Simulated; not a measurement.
# Si3N2: one candidate of a structure search, part 2 of 2

The task: take a trial cell of Si3N2 to zero force and stress.

DFT PBE, scalar-relativistic, plane waves, PAW. Earlier steps stand in the parts before.

## (5) Full relaxation

The end of the coarse run is made exact in the group found at a tolerance of 0.06 Å and reduced to its primitive cell.

input.yaml reads:

```yaml
crystal:
  lattice:
    - [4.7139257011, 0.0, 0.0]
    - [-2.3569628506, 4.0823794087, 0.0]
    - [0.0, 0.0, 5.4663357468]
  atoms:
    - { symbol: Si, position: [0.6291776752, 0.0, 0.0] }
    - { symbol: Si, position: [0.0, 0.6291776752, 0.0] }
    - { symbol: Si, position: [0.3708223248, 0.3708223248, 0.0] }
    - { symbol: "N", position: [0.0, 0.0, 0.0] }
    - { symbol: "N", position: [0.0, 0.0, 0.5], spin: 2.6 }
basis:
  ecutwfc: 420
kpoints:
  mp_grid: { grid: [12, 12, 8] }
hamiltonian:
  xc: pbe
scf:
  occupations: { method: gaussian, width: 0.1 }
output:
  forces: true
  stress: true
  eigenvalues: true
  populations: true
magnetization:
  spin_polarized: true
relax:
  adjacent_minimum: "off"
  f_tol: 0.01
  max_steps: 80
  cell: { stress_tol: 0.05 }
```

Started as:

```console
> dft run input.yaml --threads 1 --pin off --max-ram 2560MiB --backend cpu --events-out ev --progress --plain --runs-dir out
```

Output:

```text
Warning: RAYON_NUM_THREADS=1 ignored (pool sized by the plan → 1); use --threads N
Engine: dft, x86_64-unknown-linux-gnu
Pseudopotentials: kind: paw
Pseudopotential: Si, paw, valence charge 4, recommended cutoff 420 eV (normal), Si.paw
Pseudopotential: N, paw, valence charge 5, recommended cutoff 420 eV (normal), N.paw
Functional definition: PBE
  parameter kappa = 0.804
  parameter beta = 0.06672455060314922
  exchange = pbe_x(kappa = kappa, mu = beta*pi^2/3)
  correlation = pbe_c(beta = beta)
Crystal: 5 atoms, lattice volume = 105.194 Å³
Basis set: ecut = 420 eV, 2053 PW (Γ), exchange–correlation on 64×64×80 points (8 copies of the dense FFT grid, shifted against one another)
Bands: 18, of which v1, the nominal top of the filled ones, is band 11 counted from 1 (10 counted from 0)
Symmetry: 12 space group operations
Space group: P-62m (ITA 189), of the structure as read, at distance tolerance 4.7e-5 Å
Magnetic group: BNS 189.221 (UNI 1451), of the structure as read, at distance tolerance 4.7e-5 Å
k-points: 95 of 1152 (time reversal used)
Non-local potential: Si, projectors of the file, l = 0: 2, l = 1: 2, l = 2: 2
Non-local potential: N, projectors of the file, l = 0: 2, l = 1: 2, l = 2: 1
PAW form: soft (Blöchl's): semilocal exchange-correlation on the pseudo side does not see the compensation charge
PAW one-centre angular grid: Si, 110 points (default); XC on 64 Gauss nodes
PAW one-centre angular grid: N, 110 points (default); XC on 64 Gauss nodes
Starting moments: Σ|m| = 2.6 μB on 1 of 5 sites
Initial wavefunctions: pseudopotential atomic-orbital guess
Functional: x = pbe(κ = 0.804, μ = 0.2195149727645171), c = pbe(β = 0.06672455060314922)
SCF iter   1: F=—  HF=-2669.579671 eV  |F-HF|=—  |Δ(HF+E_count)|=         —  Δρ=4.24e-2 (↑4.24e-2 ↓3.31e-2)  dr2=1.03e1  dr2_m=5.47e-2  M=2.388 μB ∫|m|=2.552 μB  β_m=0.30  ethr=3.10e-3  ⟨swp⟩=7.2  Hψ=22801  notcnv=0
preconditioner: auto → Kerker (q_TF=auto, 2.102 Å⁻¹)  [metal: Δε(μ)=0.004 eV  Ē_g=8.436 eV  σ=0.100 eV  W_gap=0.02  n_scr=20 (ndim 8)  ℏωp=16.2 eV  f_vac=0.056  D(μ)=3.14/eV (n_scr^D=22)]
spin=Collinear: Kerker preconditioning applied to the charge; magnetization (m = ρ↑ − ρ↓) channel mixes plain (no charge-response kernel on spin).
SCF iter   2: F=—  HF=-2668.095191 eV  |F-HF|=—  |Δ(HF+E_count)|=    1.48e0  Δρ=1.74e-2 (↑1.73e-2 ↓1.74e-2)  dr2=1.88e0  dr2_m=4.74e-2  M=2.713 μB ∫|m|=2.835 μB  β_m=1.00  ethr=3.10e-3  ⟨swp⟩=2.9  Hψ=8609  notcnv=0  defer=216
SCF iter   3: F=—  HF=-2667.772926 eV  |F-HF|=—  |Δ(HF+E_count)|=   3.22e-1  Δρ=9.86e-3 (↑9.86e-3 ↓9.27e-3)  dr2=6.29e-1  dr2_m=2.81e-3  M=2.723 μB ∫|m|=2.828 μB  β_m=1.00  ethr=3.10e-3  ⟨swp⟩=2.6  Hψ=7116  notcnv=0  defer=226
SCF iter   4: F=—  HF=-2667.638206 eV  |F-HF|=—  |Δ(HF+E_count)|=   1.35e-1  Δρ=5.02e-3 (↑4.72e-3 ↓5.02e-3)  dr2=1.57e-1  dr2_m=7.61e-4  M=2.735 μB ∫|m|=2.781 μB  β_m=0.30  ethr=2.86e-3  ⟨swp⟩=1.4  Hψ=3836  notcnv=0  defer=227
SCF iter   5: F=—  HF=-2667.606528 eV  |F-HF|=—  |Δ(HF+E_count)|=   3.17e-2  Δρ=2.37e-3 (↑2.37e-3 ↓2.29e-3)  dr2=2.23e-2  dr2_m=1.77e-3  M=2.720 μB ∫|m|=2.763 μB  β_m=0.30  ethr=7.16e-4  ⟨swp⟩=3.1  Hψ=7353  notcnv=0  defer=243
SCF iter   6: F=—  HF=-2667.613884 eV  |F-HF|=—  |Δ(HF+E_count)|=   7.36e-3  Δρ=1.67e-3 (↑1.67e-3 ↓1.66e-3)  dr2=1.08e-2  dr2_m=1.32e-3  M=2.719 μB ∫|m|=2.762 μB  β_m=0.30  ethr=1.02e-4  ⟨swp⟩=1.0  Hψ=3353  notcnv=0  defer=243
SCF iter   7: F=—  HF=-2667.619930 eV  |F-HF|=—  |Δ(HF+E_count)|=   6.05e-3  Δρ=1.42e-3 (↑1.42e-3 ↓9.53e-4)  dr2=1.55e-3  dr2_m=1.15e-3  M=2.717 μB ∫|m|=2.759 μB  β_m=0.30  ethr=4.91e-5  ⟨swp⟩=2.0  Hψ=4475  notcnv=0  defer=243
SCF iter   8: F=—  HF=-2667.622226 eV  |F-HF|=—  |Δ(HF+E_count)|=   2.30e-3  Δρ=9.94e-4 (↑9.11e-4 ↓9.94e-4)  dr2=6.44e-4  dr2_m=7.63e-4  M=2.714 μB ∫|m|=2.756 μB  β_m=0.30  ethr=7.05e-6  ⟨swp⟩=1.9  Hψ=3896  notcnv=0  defer=243
SCF iter   9: F=—  HF=-2667.624243 eV  |F-HF|=—  |Δ(HF+E_count)|=   2.02e-3  Δρ=8.82e-4 (↑5.29e-4 ↓8.82e-4)  dr2=4.87e-4  dr2_m=4.37e-4  M=2.712 μB ∫|m|=2.754 μB  β_m=0.30  ethr=2.93e-6  ⟨swp⟩=2.4  Hψ=5246  notcnv=0  defer=243
SCF iter  10: F=—  HF=-2667.624701 eV  |F-HF|=—  |Δ(HF+E_count)|=   4.58e-4  Δρ=5.66e-4 (↑4.91e-4 ↓5.66e-4)  dr2=5.50e-5  dr2_m=2.59e-4  M=2.714 μB ∫|m|=2.757 μB  β_m=0.30  ethr=2.21e-6  ⟨swp⟩=2.1  Hψ=4640  notcnv=0  defer=243
Mixer restart at iter 10: flushing history
spin-set hold released at iteration 10 (site moments contracting): the magnetisation degrees of freedom join the quasi-Newton model from the next iteration; the mixer history was flushed
SCF iter  11: F=—  HF=-2667.624948 eV  |F-HF|=—  |Δ(HF+E_count)|=   2.47e-4  Δρ=4.39e-4 (↑3.90e-4 ↓4.39e-4)  dr2=4.08e-5  dr2_m=1.59e-4  M=2.714 μB ∫|m|=2.757 μB  β_m=0.65  ethr=2.50e-7  ⟨swp⟩=2.1  Hψ=4857  notcnv=0  defer=243
SCF iter  12: F=—  HF=-2667.625252 eV  |F-HF|=—  |Δ(HF+E_count)|=   3.04e-4  Δρ=5.64e-5 (↑5.58e-5 ↓5.64e-5)  dr2=1.09e-5  dr2_m=2.19e-6  M=2.715 μB ∫|m|=2.759 μB  β_m=0.82  ethr=1.86e-7  ⟨swp⟩=2.0  Hψ=5309  notcnv=0  defer=243
SCF iter  13: F=—  HF=-2667.625251 eV  |F-HF|=—  |Δ(HF+E_count)|=   8.69e-7  Δρ=2.28e-5 (↑2.28e-5 ↓2.19e-5)  dr2=2.12e-6  dr2_m=7.54e-8  M=2.715 μB ∫|m|=2.760 μB  β_m=0.82  ethr=4.94e-8  ⟨swp⟩=2.0  Hψ=5188  notcnv=0  defer=243
SCF iter  14: F=—  HF=-2667.625251 eV  |F-HF|=—  |Δ(HF+E_count)|=   2.56e-7  Δρ=1.33e-5 (↑1.31e-5 ↓1.33e-5)  dr2=9.09e-7  dr2_m=2.90e-8  M=2.715 μB ∫|m|=2.760 μB  β_m=0.77  ethr=9.64e-9  ⟨swp⟩=2.0  Hψ=5270  notcnv=0  defer=243
iter 15 did not close the SCF: its close was put off until two iterations running show no level that it waits for move by more than its bar (scf_convergence_deferred on its scf_iter line)
SCF iter  15: F=-2667.625251 eV  HF=-2667.625251 eV  |F-HF|=1.02e-8  |Δ(HF+E_count)|=   3.69e-9  Δρ=4.31e-6 (↑4.01e-6 ↓4.31e-6)  dr2=9.17e-8  dr2_m=6.12e-9  M=2.715 μB ∫|m|=2.760 μB  β_m=0.88  ethr=4.55e-10  ⟨swp⟩=9.8  Hψ=18067  notcnv=0
iter 16 did not close the SCF: its close was put off until two iterations running show no level that it waits for move by more than its bar (scf_convergence_deferred on its scf_iter line)
SCF iter  16: F=-2667.625251 eV  HF=-2667.625251 eV  |F-HF|=5.78e-10  |Δ(HF+E_count)|=   4.77e-8  Δρ=1.45e-6 (↑1.45e-6 ↓9.99e-7)  dr2=1.39e-8  dr2_m=3.59e-10  M=2.715 μB ∫|m|=2.760 μB  β_m=0.94  ethr=4.17e-10  ⟨swp⟩=2.6  Hψ=11811  notcnv=0
SCF iter  17: F=-2667.625251 eV  HF=-2667.625251 eV  |F-HF|=9.27e-10  |Δ(HF+E_count)|=   5.48e-9  Δρ=4.43e-7 (↑4.43e-7 ↓3.51e-7)  dr2=1.20e-9  dr2_m=6.16e-12  M=2.715 μB ∫|m|=2.760 μB  ethr=6.34e-11  ⟨swp⟩=1.9  Hψ=9716  notcnv=0
SCF 1 converged in 17 iterations: F = -2667.625251 eV  dr2 = 1.20e-9
relax step   1: F+E_penalty+E_count = -2667.62525138 eV  Δ(F+E_penalty+E_count) = +0.000e0 eV  max|allowed force component| = 9.884e-2 eV/Å  Δτ_max = 0.0000 Å  P = +0.127 GPa  Ω = 105.194 Å³  (17 SCF iters, dr2 threshold 1.00e-7 eV, accepted)
[... from here on, the SCF cycles and remarks between the steps are left out ...]
relax step   2: F+E_penalty+E_count = -2667.62699732 eV  Δ(F+E_penalty+E_count) = -1.746e-3 eV  max|allowed force component| = 5.133e-2 eV/Å  Δτ_max = 0.0030 Å  P = +0.171 GPa  Ω = 105.716 Å³  energy of the carried Pulay correction = -5.836e-4 eV  (6 SCF iters, dr2 threshold 5.00e-7 eV, accepted)
relax step   3: F+E_penalty+E_count = -2667.62727478 eV  Δ(F+E_penalty+E_count) = -2.775e-4 eV  max|allowed force component| = 8.798e-3 eV/Å  Δτ_max = 0.0033 Å  P = +0.057 GPa  Ω = 107.385 Å³  energy of the carried Pulay correction = -2.431e-3 eV  (7 SCF iters, dr2 threshold 2.43e-7 eV, accepted)
relax step   4: F+E_penalty+E_count = -2667.62696612 eV  Δ(F+E_penalty+E_count) = +3.087e-4 eV  max|allowed force component| = 2.742e-3 eV/Å  Δτ_max = 0.0005 Å  P = +0.023 GPa  Ω = 107.723 Å³  energy of the carried Pulay correction = -2.802e-3 eV  (6 SCF iters, dr2 threshold 9.58e-9 eV, accepted)
relax step   5: F+E_penalty+E_count = -2667.63090160 eV  Δ(F+E_penalty+E_count) = -3.935e-3 eV  max|allowed force component| = 2.911e-3 eV/Å  Δτ_max = 0.0000 Å  P = +0.078 GPa  Ω = 107.723 Å³  stress off target by 1.25e-1 GPa  SCF on the basis re-selected at this cell (its energy is not comparable with the rows above)  (8 SCF iters)
relax step   6: F+E_penalty+E_count = -2667.63018813 eV  Δ(F+E_penalty+E_count) = +7.135e-4 eV  max|allowed force component| = 1.392e-2 eV/Å  Δτ_max = 0.0005 Å  P = -0.039 GPa  Ω = 108.635 Å³  energy of the carried Pulay correction = -1.081e-3 eV  (6 SCF iters, dr2 threshold 3.91e-8 eV, accepted)
relax step   7: F+E_penalty+E_count = -2667.63006514 eV  Δ(F+E_penalty+E_count) = +1.230e-4 eV  max|allowed force component| = 8.091e-4 eV/Å  Δτ_max = 0.0003 Å  P = +0.004 GPa  Ω = 108.757 Å³  energy of the carried Pulay correction = -1.237e-3 eV  (5 SCF iters, dr2 threshold 1.33e-8 eV, accepted)
relax step   8: F+E_penalty+E_count = -2667.63137408 eV  Δ(F+E_penalty+E_count) = -1.309e-3 eV  max|allowed force component| = 9.212e-4 eV/Å  Δτ_max = 0.0000 Å  P = +0.012 GPa  Ω = 108.757 Å³  stress off target by 2.60e-2 GPa  SCF on the basis re-selected at this cell (its energy is not comparable with the rows above)  (6 SCF iters)
basis re-selected at this cell: Δ(F+E_penalty+E_count) = -1.309e-3 eV, ΔP = +0.008 GPa vs the last step (what re-selecting the basis moved, of the pressure what is left beyond the Pulay correction that the steps carried, after the strain that the cell walked since its last selection, with what the two solves' SCF thresholds leave and, on support functions, any second-order correction that the steps lacked; it is no measure of the basis error at this ecutwfc). This SCF's stress stands 2.60e-2 GPa from its target on what of the cell is left free (relax.cell.stress_tol is 5.00e-2 GPa) and its largest allowed force component is 9.21e-4 eV/Å (relax.f_tol is 1.00e-2 eV/Å): within both
SCF converged after 6 iterations
Magnetization: 2.7805 μB (12.3902 up, 9.6098 down)
Absolute magnetization: 2.8057 μB (∫|ρ↑−ρ↓|, with the PAW one-centre terms)
Spin contamination: 0.1183 ħ² per cell (⟨S²⟩ above its minimum at these occupations)
Per-site moments (μB) at R_I (Å): [(0.0011933003179899534, 0.7228091400173738), (0.0011933003179898911, 0.7228091400173735), (0.001193300317989937, 0.7228091400173741), (0.06367204487616183, 0.7228091400173735), (2.4570555227519337, 1.167968718625539)]
Free energy (F): -2667.631374 eV
Harris-Foulkes:  -2667.631374 eV  (|F-HF|=1.73e-11)
Internal energy: -2667.624931 eV  (E = F + TS)
E sigma→0 (E₀):  -2667.628152 eV
Entropy (-TS):   -0.006444 eV (-1.289 meV/atom)
Fermi energy:    3.223289 eV
--- Per-component energies (eV) ---
  E_band       = -75.719406
  E_kinetic    = 370.699384
  E_local      = -904.530810  (includes V_loc(G=0)·N_el)
  E_nonlocal   = 171.459053
  E_hartree    = 308.189008
  E_xc         = -280.575151
  E_vxc        = -285.665478  (∫ρ·V_xc dr)
  E_paw        = -1790.892263  (= ΣΔE_a)
  E_vpaw       = -44.059849  (= ΣTr[D̂ρ^β])
  E_aug_tail   = 0.000196  (compensation charges beyond the density's cutoff)
  E_ewald      = -541.974347
  E_smearing   = -0.006444  (= −TS)
  E_closure    = -0.000000  (closes the sum)
  Σ components = -2667.631374   (vs F -2667.631374, Δ=0.00e0)
--- Forces (eV/Å), atoms counted from 1 ---
  atom   1  Si    -0.00092118    -0.00000000     0.00000000
  atom   2  Si     0.00046059    -0.00079776     0.00000000
  atom   3  Si     0.00046059     0.00079776     0.00000000
  atom   4  N     -0.00000000     0.00000000    -0.00000000
  atom   5  N      0.00000000     0.00000000     0.00000000
  max |Σ_I F_I| component: 5.37e-16 eV/Å
--- Stress (GPa, compression-positive) ---
        0.004714       0.000000      -0.000000
        0.000000       0.004714      -0.000000
       -0.000000      -0.000000       0.025972
  P = ⅓ Tr σ = 0.0118 GPa (0.118 kbar)
--- Band table (eV; the first three rows and the last of 190) ---
  k-point 0 ↑: bands = ["-14.3018", "-11.0632", "-5.9550", "-4.9842", "-4.9842", "-2.5569", "-0.7514", "-0.1554", "-0.1554", "0.5462", "0.5462", "1.3256", "3.1295", "6.2592", "6.2592", "6.6115", "7.3639", "7.3639"]
  k-point 1 ↑: bands = ["-14.2979", "-11.0762", "-5.9541", "-4.9824", "-4.9824", "-2.4717", "-0.7501", "-0.1526", "-0.1526", "0.5344", "0.5344", "1.1828", "3.0754", "6.2602", "6.2602", "6.8628", "7.3552", "7.3552"]
  k-point 2 ↑: bands = ["-14.2882", "-11.1076", "-5.9518", "-4.9781", "-4.9781", "-2.2430", "-0.7469", "-0.1456", "-0.1456", "0.5057", "0.5057", "0.8265", "2.9581", "6.2604", "6.2604", "7.3343", "7.3343", "7.5324"]
  k-point 94 ↓: bands = ["-13.9053", "-7.1429", "-7.0839", "-7.0839", "-1.7679", "-1.7679", "-0.8174", "-0.0335", "1.8529", "1.8529", "3.9771", "4.7633", "4.7633", "5.1640", "5.1640", "6.9810", "8.4388", "9.2010"]
--- Relaxed structure (6 steps of the walk, 6 accepted, 2 SCFs on fresh bases) ---
  F+E_penalty+E_count = -2667.63137408 eV   max|allowed force component| = 9.212e-4 eV/Å   (the final SCF, on the basis selected at the relaxed cell)
  cell:  # Å, volume = 108.7568 Å³
    - [4.709169780776948, 2.8838342139971535e-11, 3.525877232848749e-34]
    - [-2.3545848904134488, 4.078260660872413, 1.1517652171633488e-34]
    - [4.088657730042484e-34, 3.90280965140419e-34, 5.662878635760189]
  atoms:
    - { symbol: Si, position: [0.6279037147878749, -3.7562144792442976e-20, -5.345529420184391e-51] }
    - { symbol: Si, position: [1.1102230246251565e-16, 0.627903714787875, -2.6727647100921956e-51] }
    - { symbol: Si, position: [0.37209628521212523, 0.37209628521212523, 0.0] }
    - { symbol: N, position: [2.5312755801022527e-20, 3.4525522572066305e-20, -2.897817305224548e-70] }
    - { symbol: N, position: [2.5312755800977388e-20, 3.452552257203965e-20, 0.5] }
--- Löwdin populations: 5 sites ---
  site symbol       q [e]    m [muB]
     0     Si      3.5780    -0.0116
     1     Si      3.5780    -0.0116
     2     Si      3.5780    -0.0116
     3      N      5.7937     0.0789
     4      N      5.1637     2.7351
  spilling = 0.014031 (of n_electrons = 22.000000)
```

Run time: 10 min. Hardware: 1 thread of Intel Xeon at 2.50GHz (Skylake/Cascade Lake), shared host; peak memory 0.62 GiB.

Step by step:

| step | E - E(step 1) (eV/cell) | largest force component (eV/Å) | pressure (GPa) | volume (Å³) |
| --- | --- | --- | --- | --- |
| 1 | 0.0000 | 0.0988 | 0.13 | 105.19 |
| 2 | -0.0017 | 0.0513 | 0.17 | 105.72 |
| 3 | -0.0020 | 0.0088 | 0.06 | 107.39 |
| 4 | -0.0017 | 0.0027 | 0.02 | 107.72 |
| 5 | -0.0057 | 0.0029 | 0.08 | 107.72 |
| 6 | -0.0049 | 0.0139 | -0.04 | 108.63 |
| 7 | -0.0048 | 0.0008 | 0.00 | 108.76 |
| 8 | -0.0061 | 0.0009 | 0.01 | 108.76 |

Step 1 is the start. Steps 5, 8 each repeat the geometry before them on a plane-wave basis chosen anew, so the energy can jump there without any move.

|  | before | after | change |
| --- | --- | --- | --- |
| a (Å) | 4.714 | 4.709 | -0.1 % |
| b (Å) | 4.714 | 4.709 | -0.1 % |
| c (Å) | 5.466 | 5.663 | +3.6 % |
| volume (Å³/atom) | 21.04 | 21.75 | +3.4 % |
| shortest distance (Å) | 1.748 | 1.752 | +0.2 % |
| space group (0.01 Å) | P-62m | P-62m | same |

Forces and stress were held to the start's 12 operations: a distortion of lower symmetry was not tested.

Per atom:

| atom | moment in the atom's sphere (μB) | Löwdin electrons |
| --- | --- | --- |
| Si1 | 0.00 | 3.58 |
| Si2 | 0.00 | 3.58 |
| Si3 | 0.00 | 3.58 |
| N4 | 0.06 | 5.79 |
| N5 | 2.46 | 5.16 |

The Löwdin counts miss 0.31 of the 22 electrons, which the atomic orbitals do not span, so they are no charges.

## (6) What came out

This closing draws on all 2 parts. Changes of volume or cell count from the first structure of part 1.

| quantity | value |
| --- | --- |
| symmetry at the end (tolerance 0.05 Å) | space group P-62m (No. 189) |
| conventional cell | a = 4.709 Å, b = 4.709 Å, c = 5.663 Å, α = 90.00°, β = 90.00°, γ = 120.00° |
| volume | 21.75 Å³/atom |
| energy over the elements (uncorrected; H, N, O, F and Cl as molecules) | +1.57 eV/atom |
| gap on the mesh | none (metal) |
| total moment | 2.78 μB/cell |

**Reading.** The space group P-62m (No. 189) is kept, and the volume per atom grows by 65.3 % from the first guess. The formation energy is positive, so the separate elements lie lower. No finished test with a distortion of lower symmetry is shown, so the end may be a saddle point. Other magnetic orders were not searched.
